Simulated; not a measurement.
**BH4NO2: molecular dynamics**

Aim: follow the molecule's vibrations and see whether its bonds hold. The start is relaxed first. Runs: 40 steps of 4 fs under a Langevin thermostat at 300 K; 174 steps of 1 fs under a Langevin thermostat at 300 K. SMILES of the start: NB(O)O.

Program: an electronic-structure code. Level of theory: RKS BLYP-D4/STO-3G. These are calculated values, not measurements.

### 1 The structure to begin with

Bond lengths: B1–N2 1.550 Å, N2–H3 1.060 Å, N2–H4 1.060 Å, B1–O5 1.410 Å, O5–H6 1.010 Å, B1–O7 1.410 Å, O7–H8 1.010 Å. Angles: B1–N2–H3 120.0°, B1–N2–H4 120.0°, H3–N2–H4 120.0°, N2–B1–O5 120.0°, N2–B1–O7 120.0°, O5–B1–O7 120.0°, B1–O5–H6 109.5°, B1–O7–H8 109.5°.

Structure file:

```xyz
8

B     0.0000    0.0000    0.0000
N     0.0000    0.0000    1.5500
H    -0.8770   -0.2713    2.0800
H     0.8770    0.2713    2.0800
O     1.2211    0.0000   -0.7050
H     1.5209   -0.9519   -0.8599
O    -1.2211    0.0000   -0.7050
H    -1.7308   -0.8467   -0.4965
```

### 2 Relaxing the start

input.yaml

```yaml
crystal:
  periodic: [false, false, false]
  atoms:
    - { symbol: B, position_ang: [0.0, 0.0, 0.0] }
    - { symbol: "N", position_ang: [0.0, 0.0, 1.55] }
    - { symbol: H, position_ang: [-0.877, -0.2713, 2.08] }
    - { symbol: H, position_ang: [0.877, 0.2713, 2.08] }
    - { symbol: O, position_ang: [1.2211, 0.0, -0.705] }
    - { symbol: H, position_ang: [1.5209, -0.9519, -0.8599] }
    - { symbol: O, position_ang: [-1.2211, 0.0, -0.705] }
    - { symbol: H, position_ang: [-1.7308, -0.8467, -0.4965] }
basis:
  gaussian: { orbitals: STO-3G }
hamiltonian:
  xc: blyp
  dispersion: d4
relax:
  f_tol: 0.02
  max_steps: 40
output:
  orbitals: {}
```

The run is started by

```console
> dft run input.yaml --threads 1 --pin off --max-ram 2048MiB --backend cpu --events-out ev --progress --plain --runs-dir out
```

The program printed (excerpt; [...] marks lines left out):

```text
Warning: RAYON_NUM_THREADS=1 ignored (pool sized by the plan → 1); use --threads N
[...]
Functional definition: BLYP
[...]
360 factors; integrals over basis functions are off by at most 1.6e-5 eV
[...]
mean field -6239.12691489 eV, -229.2836850901 hartree, gradient 1.6e-5 eV, S^2 0.000000; 0 other end points of the search recorded, 0 dependent functions left out
[...]
reference -6239.12714506 eV, -229.2836935488 hartree; 16, 16 occupied and 8, 8 virtual orbitals, 360 factors
relax step   1: F+E_penalty+E_count = -6239.35810266 eV  Δ(F+E_penalty+E_count) = +0.000e0 eV  max|allowed force component| = 3.738e0 eV/Å  Δτ_max = 0.0000 Å  (22 SCF iters, accepted)
[...]
relax step   3: F+E_penalty+E_count = -6240.08255962 eV  Δ(F+E_penalty+E_count) = -2.084e-1 eV  max|allowed force component| = 1.944e0 eV/Å  Δτ_max = 0.1950 Å  (33 SCF iters, accepted)
[...]
relax step   5: F+E_penalty+E_count = -6240.66770627 eV  Δ(F+E_penalty+E_count) = -2.155e-1 eV  max|allowed force component| = 7.346e-1 eV/Å  Δτ_max = 0.2000 Å  (32 SCF iters, accepted)
[...]
relax step   7: F+E_penalty+E_count = -6240.79502983 eV  Δ(F+E_penalty+E_count) = -1.351e-2 eV  max|allowed force component| = 3.189e-1 eV/Å  Δτ_max = 0.0805 Å  (25 SCF iters, accepted)
[...]
relax step   9: F+E_penalty+E_count = -6240.79855851 eV  Δ(F+E_penalty+E_count) = +2.443e-5 eV  max|allowed force component| = 4.039e-2 eV/Å  Δτ_max = 0.0070 Å  (26 SCF iters, rejected (line search))
[...]
relax step  10: F+E_penalty+E_count = -6240.79865429 eV  Δ(F+E_penalty+E_count) = -7.135e-5 eV  max|allowed force component| = 5.403e-3 eV/Å  Δτ_max = 0.0035 Å  (20 SCF iters, accepted)
362 factors; integrals over basis functions are off by at most 3.0e-5 eV
[...]
mean field -6240.56418325 eV, -229.3365037280 hartree, gradient 1.7e-5 eV, S^2 0.000000; 1 other end points of the search recorded, 0 dependent functions left out
[...]
reference -6240.56440875 eV, -229.3365120152 hartree; 16, 16 occupied and 8, 8 virtual orbitals, 362 factors
Total energy: -6240.79887980 eV, -229.3451286671 hartree
Atom 0 at     0.111364    -0.267136     0.113664 Å, force     0.001882    -0.000933    -0.001705 eV/Å
Atom 1 at    -0.060194    -0.072492     1.527875 Å, force     0.003399     0.002634     0.000330 eV/Å
Atom 2 at    -0.986230     0.050393     1.996988 Å, force    -0.001681    -0.000871    -0.000794 eV/Å
Atom 3 at     0.733273     0.196220     2.153251 Å, force     0.001419    -0.000785     0.000158 eV/Å
Atom 4 at     1.423461    -0.221248    -0.395741 Å, force    -0.005403    -0.000214     0.002147 eV/Å
Atom 5 at     1.320493    -0.421332    -1.404765 Å, force    -0.000277     0.000386     0.001983 eV/Å
Atom 6 at    -0.936241    -0.527424    -0.794334 Å, force    -0.000141    -0.000248    -0.003005 eV/Å
Atom 7 at    -1.815826    -0.535580    -0.253338 Å, force     0.000802     0.000030     0.000887 eV/Å
Dipole moment:    -0.284466     0.064193     0.178132 e Å
```

Run time: 6.9 s. Hardware: 1 thread of Intel Xeon 6975P-C (Granite Rapids), shared host; peak memory 0.13 GiB.

Step by step:

```
step  energy from step 1 (eV)  largest force component (eV/Å)
   1                   0.0000                          3.7379
   2                  -0.5161                          1.7320
   3                  -0.7245                          1.9442
   4                  -1.0941                          0.7990
   5                  -1.3096                          0.7346
   6                  -1.4234                          0.3460
   7                  -1.4369                          0.3189
   8                  -1.4405                          0.0315
  9x                  -1.4405                          0.0404
  10                  -1.4406                          0.0054
```

Step 1 is the start. 1 step was tried and not accepted (9; marked x where the table lists them).

After: Bond lengths: B1–N2 1.438 Å, N2–H3 1.045 Å, N2–H4 1.045 Å, B1–O5 1.408 Å, O5–H6 1.034 Å, B1–O7 1.411 Å, O7–H8 1.033 Å. Angles: B1–N2–H3 124.3°, B1–N2–H4 122.2°, H3–N2–H4 111.9°, N2–B1–O5 117.6°, N2–B1–O7 124.7°, O5–B1–O7 117.7°, B1–O5–H6 104.7°, B1–O7–H8 107.3°.

### 3 Run 1

40 steps of 4 fs under a Langevin thermostat at 300 K, from the relaxed start.

input.yaml

```yaml
crystal:
  periodic: [false, false, false]
  atoms:
    - { symbol: B, position_ang: [0.111364, -0.267136, 0.113664] }
    - { symbol: "N", position_ang: [-0.060194, -0.072492, 1.527875] }
    - { symbol: H, position_ang: [-0.98623, 0.050393, 1.996988] }
    - { symbol: H, position_ang: [0.733273, 0.19622, 2.153251] }
    - { symbol: O, position_ang: [1.423461, -0.221248, -0.395741] }
    - { symbol: H, position_ang: [1.320493, -0.421332, -1.404765] }
    - { symbol: O, position_ang: [-0.936241, -0.527424, -0.794334] }
    - { symbol: H, position_ang: [-1.815826, -0.53558, -0.253338] }
basis:
  gaussian: { orbitals: STO-3G }
hamiltonian:
  xc: blyp
  dispersion: d4
md:
  timestep: 4.0
  n_steps: 40
  ensemble: nvt_langevin
  temperature: 300.0
  initial_velocities: maxwell_boltzmann
  seed: 771197
  friction: 0.05
```

The run is started by

```console
> dft run input.yaml --threads 1 --pin off --max-ram 2048MiB --backend cpu --events-out ev --progress --plain --runs-dir out
```

The program printed (excerpt; [...] marks lines left out):

```text
Warning: RAYON_NUM_THREADS=1 ignored (pool sized by the plan → 1); use --threads N
[...]
[... 1 set-up line as earlier in the session ...]
[...]
362 factors; integrals over basis functions are off by at most 2.4e-5 eV
[...]
mean field -6240.56418545 eV, -229.3365038091 hartree, gradient 1.6e-5 eV, S^2 0.000000; 0 other end points of the search recorded, 0 dependent functions left out
[...]
reference -6240.56441140 eV, -229.3365121126 hartree; 16, 16 occupied and 8, 8 virtual orbitals, 362 factors
md step     0: t =     0.00 fs  T =   262.5 K  F+E_penalty+E_count = -6240.79865649 eV  E_kin = 0.271446 eV  (22 SCF iters)
[...]
WARN: mean field -6192.11762985 eV, -227.5561257290 hartree, gradient 3.0e-6 eV, S^2 0.000000; 0 other end points of the search recorded, 0 dependent functions left out; starts or descents were cut at the limit of passes or no minimum was shown, so a lower state may exist
[...]
WARN: mean field -6191.61362429 eV, -227.5376038662 hartree, gradient 4.8e-6 eV, S^2 0.000000; 0 other end points of the search recorded, 0 dependent functions left out; starts or descents were cut at the limit of passes or no minimum was shown, so a lower state may exist
[...]
WARN: mean field -6191.69121206 eV, -227.5404551643 hartree, gradient 9.1e-6 eV, S^2 0.000000; 0 other end points of the search recorded, 0 dependent functions left out; starts or descents were cut at the limit of passes or no minimum was shown, so a lower state may exist
[...]
WARN: mean field -6192.03963914 eV, -227.5532596232 hartree, gradient 8.9e-6 eV, S^2 0.000000; 0 other end points of the search recorded, 0 dependent functions left out; starts or descents were cut at the limit of passes or no minimum was shown, so a lower state may exist
md step    10: t =    40.00 fs  T = 83192.7 K  F+E_penalty+E_count = -6192.04583843 eV  E_kin = 86.027956 eV  (528 SCF iters, 85 dispersion substeps)
[...]
WARN: mean field -6193.12889307 eV, -227.5932889668 hartree, gradient 1.6e-7 eV, S^2 0.000000; 0 other end points of the search recorded, 0 dependent functions left out; starts or descents were cut at the limit of passes or no minimum was shown, so a lower state may exist
[...]
WARN: mean field -6193.12889307 eV, -227.5932889669 hartree, gradient 1.1e-7 eV, S^2 0.000000; 2 other end points of the search recorded, 0 dependent functions left out; starts or descents were cut at the limit of passes or no minimum was shown, so a lower state may exist
[...]
WARN: mean field -6191.20138774 eV, -227.5224544525 hartree, gradient 2.8e-6 eV, S^2 0.000000; 0 other end points of the search recorded, 0 dependent functions left out; starts or descents were cut at the limit of passes or no minimum was shown, so a lower state may exist
[...]
WARN: mean field -6191.19792382 eV, -227.5223271557 hartree, gradient 1.6e-6 eV, S^2 0.000000; 0 other end points of the search recorded, 0 dependent functions left out; starts or descents were cut at the limit of passes or no minimum was shown, so a lower state may exist
md step    20: t =    80.00 fs  T =  2972.3 K  F+E_penalty+E_count = -6191.19832286 eV  E_kin = 3.073613 eV  (472 SCF iters, 85 dispersion substeps)
[...]
md step    30: t =   120.00 fs  T =   325.7 K  F+E_penalty+E_count = -6191.19831612 eV  E_kin = 0.336845 eV  (481 SCF iters, 85 dispersion substeps)
[...]
md step    39: t =   156.00 fs  T =   503.2 K  F+E_penalty+E_count = -6191.19788217 eV  E_kin = 0.520300 eV  (378 SCF iters)
[...]
md step    40: t =   160.00 fs  T =   356.6 K  F+E_penalty+E_count = -6191.19780370 eV  E_kin = 0.368793 eV  (2184 SCF iters)
Total energy: -6191.19842547 eV, -227.5223455912 hartree
Atom 0 at    11.914182    -3.502440    -4.517137 Å, force    -0.001879     0.000758     0.000637 eV/Å
Atom 1 at    -2.242258     0.665414     4.442719 Å, force     0.000152    -0.000033    -0.000081 eV/Å
Atom 2 at   -22.451302    -0.134440    18.257254 Å, force    -0.000077     0.000039     0.000265 eV/Å
Atom 3 at    31.770621    12.348865    32.354561 Å, force    -0.000005    -0.000023    -0.000046 eV/Å
Atom 4 at     2.490973    -0.203293    -0.714214 Å, force     0.001536    -0.000484    -0.000534 eV/Å
Atom 5 at    16.306281    12.223247   -26.732067 Å, force    -0.000004    -0.000128     0.000149 eV/Å
Atom 6 at    -7.606528     0.459556    -1.207212 Å, force     0.000183    -0.000044    -0.000148 eV/Å
Atom 7 at   -19.108542    -1.950504     8.981296 Å, force     0.000094    -0.000085    -0.000242 eV/Å
Dipole moment:     2.925967    -2.107994    -2.648196 e Å
```

Run time: 7 min. Hardware: 1 thread of Intel Xeon 6975P-C (Granite Rapids), shared host; peak memory 0.099 GiB.

### 4 What the atoms did

The trajectory, every 2 steps (energies from step 0):

```
time (fs)   T (K)  potential energy change (meV/atom)
      0.0     262                                 0.0
      8.0   15920                               548.4
     16.0  281655                              5351.8
     24.0  419961                              5449.7
     32.0  186951                              6146.8
     40.0   83193                              6094.1
     48.0   44038                              5332.4
     56.0   17009                              5748.4
     64.0   12318                              5104.6
     72.0    5660                              6193.2
     80.0    2972                              6200.0
     88.0    1579                              6200.0
     96.0     638                              6200.0
    104.0     652                              6200.0
    112.0     470                              6200.1
    120.0     326                              6200.0
    128.0     232                              6200.0
    136.0     309                              6200.0
    144.0     510                              6200.1
    152.0     643                              6200.1
    160.0     357                              6200.1
```

time (fs), T (K) and a bar:
```
      0.0        262 
      8.0      15920 #
     12.0     125982 ###########
     20.0     337378 ##############################
     28.0     276499 #########################
     36.0     124806 ###########
     40.0      83193 #######
     48.0      44038 ####
     56.0      17009 #
     64.0      12318 #
     68.0       9612 #
     76.0       4073 
     84.0       2188 
     92.0       1098 
     96.0        638 
    104.0        652 
    112.0        470 
    120.0        326 
    124.0        247 
    132.0        259 
    140.0        466 
    148.0        737 
    152.0        643 
    160.0        357
```

Bonds that form or break, judged by distance (formed within 1.15 times the sum of covalent radii and held on average over 12 fs, broken when stretched by half; pairs already stretched at the start don't count as bonds):

```
time (fs)   bond   event
     12.0  O5–H6  breaks
     12.0  O7–H8  breaks
     16.0  N2–H3  breaks
     16.0  N2–H4  breaks
     20.0  B1–N2  breaks
     24.0  B1–O7  breaks
     28.0  B1–O5  breaks
```

On run 1: The temperature runs away to 419961 K: the integration has become unstable, and nothing after that is physical.

(Part 1 of 2 ends here.)
